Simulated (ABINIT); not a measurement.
# IrS (R-3m) in ABINIT: single point with AM05

Aim: the single point of IrS with AM05.

Program: ABINIT 10.8.3 (patched build). These are calculated values, not measurements. Logs are shortened: lines on timing, memory, paths and dates and some standing lists are left out, and cuts for length are marked. The log counts tension as positive stress, the text compression.

### Step 1. The crystal as given

Symmetry: R-3m, No. 166, trigonal system. Conventional cell: a = 4.436 Å, b = 4.436 Å, c = 6.813 Å, α = 90.00°, β = 90.00°, γ = 120.00°. Ir (site symmetry -3m) has 6 S at 2.80 Å as nearest neighbours. S (site symmetry -3m) is surrounded by 6 Ir at 2.80 Å.

The cell was built by a generator and needn't be a form met in nature.

### Step 2. Single point, AM05

Contents of run.abi:

```
pp_dirpath "./"
pseudos "Ir.GGA_PBE-JTH.xml, S.GGA_PBE-JTH.xml"

acell 3*1.0
rprim
     4.1913208738     2.4198602351     4.2915368485
    -4.1913208738     2.4198602351     4.2915368485
     0.0000000000    -4.8397204703     4.2915368485
ntypat 2
znucl 77 16
natom 2
typat 1 2
xcart
     0.0000000000     0.0000000000     3.4064752500
     0.0000000000     0.0000000000     0.0000000000 Angstrom

ecut 20.0
pawecutdg 40.0
pawxcdev 0

kptopt 1
ngkpt 6 6 6
nshiftk 1
shiftk 0.0 0.0 0.0

ixc -120135

nband 15
occopt 3
tsmear 0.00183747

nstep 100
tolvrs 1.0e-9

iomode 3
prtwf 0
prteig 0
prtebands 0
enunit 1
prtvol 2
prtden 1
prtvha 1
prtvclmb 1
prtpot 1
```

Potentials or basis: JTH PAW PBE v2.0.

Started as:

```
abinit run.abi > log 2>&1
```

run.abo:

```text
.Version 10.8.3 of ABINIT
 Symmetries : space group R-3 m (#166); Bravais hR (rhombohedral)
================================================================================
 Values of the parameters that define the memory need of the present run
     intxc =       0    ionmov =       0      iscf =      17    lmnmax =      18
     lnmax =       6     mgfft =      30  mpssoang =       3    mqgrid =    3001
     natom =       2  nloc_mem =       2    nspden =       1   nspinor =       1
    nsppol =       1      nsym =      12    n1xccc =       1    ntypat =       2
    occopt =       3   xclevel =       2
       mpw =        1134          nfft =       27000          nkpt =          32
 PAW method is used; the additional fine FFT grid is defined by:
   mgfftf=        40    nfftf =     64000
================================================================================
================================================================================

--------------------------------------------------------------------------------
------------- Echo of variables that govern the present computation ------------
--------------------------------------------------------------------------------
 -outvars: echo values of preprocessed input variables --------
            acell      1.0000000000E+00  1.0000000000E+00  1.0000000000E+00 Bohr
              amu      1.92220000E+02  3.20660000E+01
             ecut      2.00000000E+01 Hartree
           enunit           1
              ixc     -120135
         kptrlatt        6    0    0      0    6    0      0    0    6
          kptrlen      3.88103927E+01
            natom           2
            nband          15
            ngfft          30      30      30
          ngfftdg          40      40      40
             nkpt          32
            nstep         100
             nsym          12
           ntypat           2
           occopt           3
        pawecutdg      4.00000000E+01 Hartree
         pawxcdev           0
        prtebands           0
           prteig           0
           prtpot           1
         prtvclmb           1
           prtvha           1
           prtvol           2
            prtwf           0
            rprim      4.1913208738E+00  2.4198602351E+00  4.2915368485E+00
                      -4.1913208738E+00  2.4198602351E+00  4.2915368485E+00
                       0.0000000000E+00 -4.8397204703E+00  4.2915368485E+00
          spgroup         166
           tolvrs      1.00000000E-09
           tsmear      1.83747000E-03 Hartree
            typat      1  2
           useylm           1
           xangst     -4.3998197573E-18  1.8279397181E-16  3.4064752500E+00
                      -1.2994110079E-26  2.6458921154E-11  2.3459717162E-09
            xcart     -8.3144543446E-18  3.4543054419E-16  6.4373052772E+00
                      -2.4555309299E-26  5.0000114568E-11  4.4332440428E-09
             xred      5.0000000035E-01  5.0000000035E-01  5.0000000034E-01
                       3.4778378325E-10  3.4778378325E-10  3.3745258439E-10
            znucl       77.00000   16.00000

================================================================================

 chkinp: Checking input parameters for consistency.

================================================================================
== DATASET  1 ==================================================================

--- !DatasetInfo
iteration_state: {dtset: 1, }
dimensions: {natom: 2, nkpt: 32, mband: 15, nsppol: 1, nspinor: 1, nspden: 1, mpw: 1134, }
cutoff_energies: {ecut:  20.0, pawecutdg:  40.0, }
electrons: {nelect:   2.10000000E+01, charge:   0.00000000E+00, occopt:   3.00000000E+00, tsmear:   1.83747000E-03, }
meta: {optdriver: 0, ionmov: 0, optcell: 0, iscf: 17, paral_kgb: 0, }
...

 Real(R)+Recip(G) space primitive vectors, cartesian coordinates (Bohr,Bohr^-1):
 R(1)=  4.1913209  2.4198602  4.2915368  G(1)=  0.1192941  0.0688745  0.0776723
 R(2)= -4.1913209  2.4198602  4.2915368  G(2)= -0.1192941  0.0688745  0.0776723
 R(3)=  0.0000000 -4.8397205  4.2915368  G(3)=  0.0000000 -0.1377490  0.0776723
 Unit cell volume ucvol=  2.6115918E+02 bohr^3
 Angles (23,13,12)=  8.07772717E+01  8.07772717E+01  8.07772717E+01 degrees

 Coarse grid specifications (used for wave-functions):

 getcut: wavevector=  0.0000  0.0000  0.0000  ngfft=  30  30  30
         ecut(hartree)=     20.000   => boxcut(ratio)=   2.30530
[... 194 lines left out ...]
  1.20E-14 2.32E-14 3.54E-15 2.51E-14 2.14E-13 9.62E-14 8.07E-14 1.43E-14
  4.76E-12 2.38E-12 7.66E-11 1.37E-13 2.13E-09 1.14E-13 2.26E-06
 reduced coordinates (array xred) for    2 atoms
       0.500000000348      0.500000000348      0.500000000337
       0.000000000348      0.000000000348      0.000000000337
 rms dE/dt=  0.0000E+00; max dE/dt=  0.0000E+00; dE/dt below (all hartree)
    1       0.000000000000      0.000000000000      0.000000000000
    2       0.000000000000      0.000000000000      0.000000000000

 cartesian coordinates (angstrom) at end:
    1     -0.00000000000000     0.00000000000000     3.40647525000000
    2     -0.00000000000000     0.00000000002646     0.00000000234597

 cartesian forces (hartree/bohr) at end:
    1     -0.00000000000000    -0.00000000000000    -0.00000000000000
    2     -0.00000000000000    -0.00000000000000    -0.00000000000000
 frms,max,avg= 0.0000000E+00 0.0000000E+00   0.000E+00  0.000E+00  0.000E+00 h/b

 cartesian forces (eV/Angstrom) at end:
    1     -0.00000000000000    -0.00000000000000    -0.00000000000000
    2     -0.00000000000000    -0.00000000000000    -0.00000000000000
 frms,max,avg= 0.0000000E+00 0.0000000E+00   0.000E+00  0.000E+00  0.000E+00 e/A
 length scales=  1.000000000000  1.000000000000  1.000000000000 bohr
              =  0.529177210544  0.529177210544  0.529177210544 angstroms
 Fermi (or HOMO) energy (eV) =   7.53090   Average Vxc (eV)= -11.10770
 Eigenvalues (   eV  ) for nkpt=  32  k points:
 kpt#   1, nband= 15, wtk=  0.00463, kpt=  0.0000  0.0000  0.0000 (reduced coord)
 -40.93051  -40.93051  -40.75140   -6.45832    4.79314    4.79314    5.61377    5.61377
   6.33907    6.33907    6.48232    6.58419    7.94244   13.44938   16.59768
 kpt#   2, nband= 15, wtk=  0.02778, kpt=  0.1667  0.0000  0.0000 (reduced coord)
 -40.93457  -40.92998  -40.75408   -6.23255    3.48712    4.48579    5.14759    5.44562
   5.78378    6.70332    7.49433    7.51861    9.25810   13.45025   16.19700
 kpt#   3, nband= 15, wtk=  0.02778, kpt=  0.3333  0.0000  0.0000 (reduced coord)
 -40.94312  -40.92890  -40.75898   -5.69799    1.54616    3.78735    4.99180    5.32032
   6.50981    6.90608    8.39745    9.04876   10.90547   13.42149   14.39615
 kpt#   4, nband= 15, wtk=  0.01389, kpt=  0.5000  0.0000  0.0000 (reduced coord)
 -40.94760  -40.92837  -40.76121   -5.36625    0.70610    3.52362    4.81742    5.44677
   6.49700    7.63994    8.81178    9.87381   11.60278   13.00500   13.94120
 kpt#   5, nband= 15, wtk=  0.02778, kpt=  0.1667  0.1667  0.0000 (reduced coord)
 -40.93574  -40.93182  -40.75688   -6.08911    3.45203    4.17785    4.74076    6.10924
   6.14527    6.48184    7.02519    7.06001   10.26538   13.45387   15.90813
 kpt#   6, nband= 15, wtk=  0.05556, kpt=  0.3333  0.1667  0.0000 (reduced coord)
 -40.94318  -40.93149  -40.76192   -5.63981    1.99926    3.81615    4.88595    5.64719
[... 64 lines left out ...]
 kpt#  28, nband= 15, wtk=  0.02778, kpt=  0.5000  0.3333  0.3333 (reduced coord)
 -40.94812  -40.94355  -40.77899   -4.69260    2.07438    2.47943    3.30608    6.42726
   6.61578    7.44797    7.77997    9.81140   11.41101   11.97381   12.75604
 kpt#  29, nband= 15, wtk=  0.02778, kpt= -0.3333  0.3333  0.3333 (reduced coord)
 -40.94502  -40.94433  -40.77622   -4.83427    2.58998    2.73170    3.35787    6.32759
   6.51596    6.57710    7.83385    8.63342   10.44313   13.07619   13.50645
 kpt#  30, nband= 15, wtk=  0.02778, kpt=  0.5000  0.5000  0.3333 (reduced coord)
 -40.94931  -40.94536  -40.78171   -4.51501    2.19415    2.36862    2.76746    6.53744
   7.48844    7.73436    8.39100    8.85070   10.08620   11.76664   13.16306
 kpt#  31, nband= 15, wtk=  0.02778, kpt= -0.3333  0.5000  0.3333 (reduced coord)
 -40.94807  -40.94416  -40.77890   -4.69020    2.46234    2.66784    3.23883    6.47590
   6.55503    7.34884    7.69368    8.09509   10.73869   12.20338   13.70816
 kpt#  32, nband= 15, wtk=  0.00463, kpt=  0.5000  0.5000  0.5000 (reduced coord)
 -40.94861  -40.94861  -40.78457   -4.29256    1.98903    2.14484    2.14484    7.49072
   7.49072    8.18104    9.78140    9.88164    9.88164   11.36400   11.36412
 Total charge density [el/Bohr^3]
)     Maximum=    1.0048E+00  at reduced coord.    0.5000    0.5000    0.5000
)Next maximum=    9.9369E-01  at reduced coord.    0.5000    0.5250    0.5000
)     Minimum=   -2.1480E-01  at reduced coord.    0.0000    0.0000    0.0000
)Next minimum=   -1.9177E-01  at reduced coord.    0.0250    0.0000    0.0000
   Integrated=    2.1000E+01

--- !EnergyTerms
iteration_state     : {dtset: 1, }
comment             : Components of total free energy in Hartree
kinetic             :  1.39389314079739E+01
hartree             :  1.56792116431072E+01
xc                  : -6.94164812002467E+00
Ewald energy        : -6.90235562450940E+01
psp_core            :  3.07909959819447E+00
local_psp           : -5.33493178077481E+01
PAW spherical_terms :  9.30291258463272E+00
internal            : -8.73143669389585E+01
'-kT*entropy'       : -1.15866923382697E-03
total_energy        : -8.73155256081923E+01
total_energy_eV     : -2.37597649259537E+03
...

--- !EnergyTermsDC
iteration_state     : {dtset: 1, }
comment             : '"Double-counting" decomposition of free energy'
band_energy         : -7.00993003261666E+00
Ewald energy        : -6.90235562450940E+01
psp_core            :  3.07909959819447E+00
xc_dc               : -1.48187038512340E+01
PAW spherical_terms :  4.58725918712918E-01
internal            : -8.73143646120373E+01
'-kT*entropy'       : -1.15866923382697E-03
total_energy_dc     : -8.73155232812711E+01
total_energy_dc_eV  : -2.37597642927661E+03
...

--- !EnergyTermsWithPAWCore
iteration_state     : {dtset: 1, }
comment             : 'Components of total free energy, including PAW core contributions'
Total energy        : -1.82163765987627E+04
Total energy DC     : -1.82163765964358E+04
Total energy (eV)   : -4.95692859631181E+05
Total energy DC (eV): -4.95692859567862E+05
...

 Cartesian components of stress tensor (hartree/bohr^3)
  sigma(1 1)=  1.25417931E-03  sigma(3 2)=  1.01316931E-13
  sigma(2 2)=  1.25417931E-03  sigma(3 1)=  0.00000000E+00
  sigma(3 3)=  7.98419524E-04  sigma(2 1)=  0.00000000E+00

-Cartesian components of stress tensor (GPa)         [Pressure= -3.2430E+01 GPa]
- sigma(1 1)=  3.68992293E+01  sigma(3 2)=  2.98084703E-09
- sigma(2 2)=  3.68992292E+01  sigma(3 1)=  0.00000000E+00
- sigma(3 3)=  2.34903134E+01  sigma(2 1)=  0.00000000E+00

== END DATASET(S) ==============================================================
================================================================================

 -outvars: echo values of variables after computation  --------
            acell      1.0000000000E+00  1.0000000000E+00  1.0000000000E+00 Bohr
           etotal     -8.7315523281E+01
            fcart     -0.0000000000E+00 -0.0000000000E+00 -0.0000000000E+00
                      -0.0000000000E+00 -0.0000000000E+00 -0.0000000000E+00
            rprim      4.1913208738E+00  2.4198602351E+00  4.2915368485E+00
                      -4.1913208738E+00  2.4198602351E+00  4.2915368485E+00
                       0.0000000000E+00 -4.8397204703E+00  4.2915368485E+00
           strten      1.2541793134E-03  1.2541793093E-03  7.9841952356E-04
                       1.0131693121E-13  0.0000000000E+00  0.0000000000E+00
           xangst     -4.3998197573E-18  1.8279397181E-16  3.4064752500E+00
                      -1.2994110079E-26  2.6458921154E-11  2.3459717162E-09
             xred      5.0000000035E-01  5.0000000035E-01  5.0000000034E-01
                       3.4778378325E-10  3.4778378325E-10  3.3745258439E-10
 Calculation completed.
```

Run time: 29 s. Hardware: 1 thread of Intel Xeon Platinum 8375C at 2.90GHz (Ice Lake), shared host; peak memory 0.12 GiB.

Results:

| Property | Result |
| --- | --- |
| Free energy | -2375.9764 eV |
| Pressure | -32.4 GPa |
| Band gap on the k mesh | none (metal or under the smearing width) |
| Valence electrons inside the program's atomic spheres | Ir 13.04; S 3.35 |

Stress tensor (GPa, compression positive):
```
-36.90   0.00   0.00
  0.00 -36.90   0.00
  0.00   0.00 -23.49
```

Levels at points of the mesh, in eV from the Fermi level:
```csv
k point,band 8,band 9,band 10,band 11,band 12,band 13
"(0.00, 0.00, 0.00)",-1.92,-1.19,-1.19,-1.05,-0.95,0.41
"(0.50, 0.00, 0.00)",-2.08,-1.03,0.11,1.28,2.34,4.07
"(0.50, 0.50, 0.00)",-1.59,-1.48,-1.00,-0.82,-0.04,1.57
"(0.50, 0.50, 0.50)",-0.04,-0.04,0.65,2.25,2.35,2.35
```

Caveat: the pressure on the cell as given is tens of GPa; the PAW data sets were made with another functional, which shifts forces and pressure a little. Spin-orbit coupling is left out, which matters for the levels of Ir.
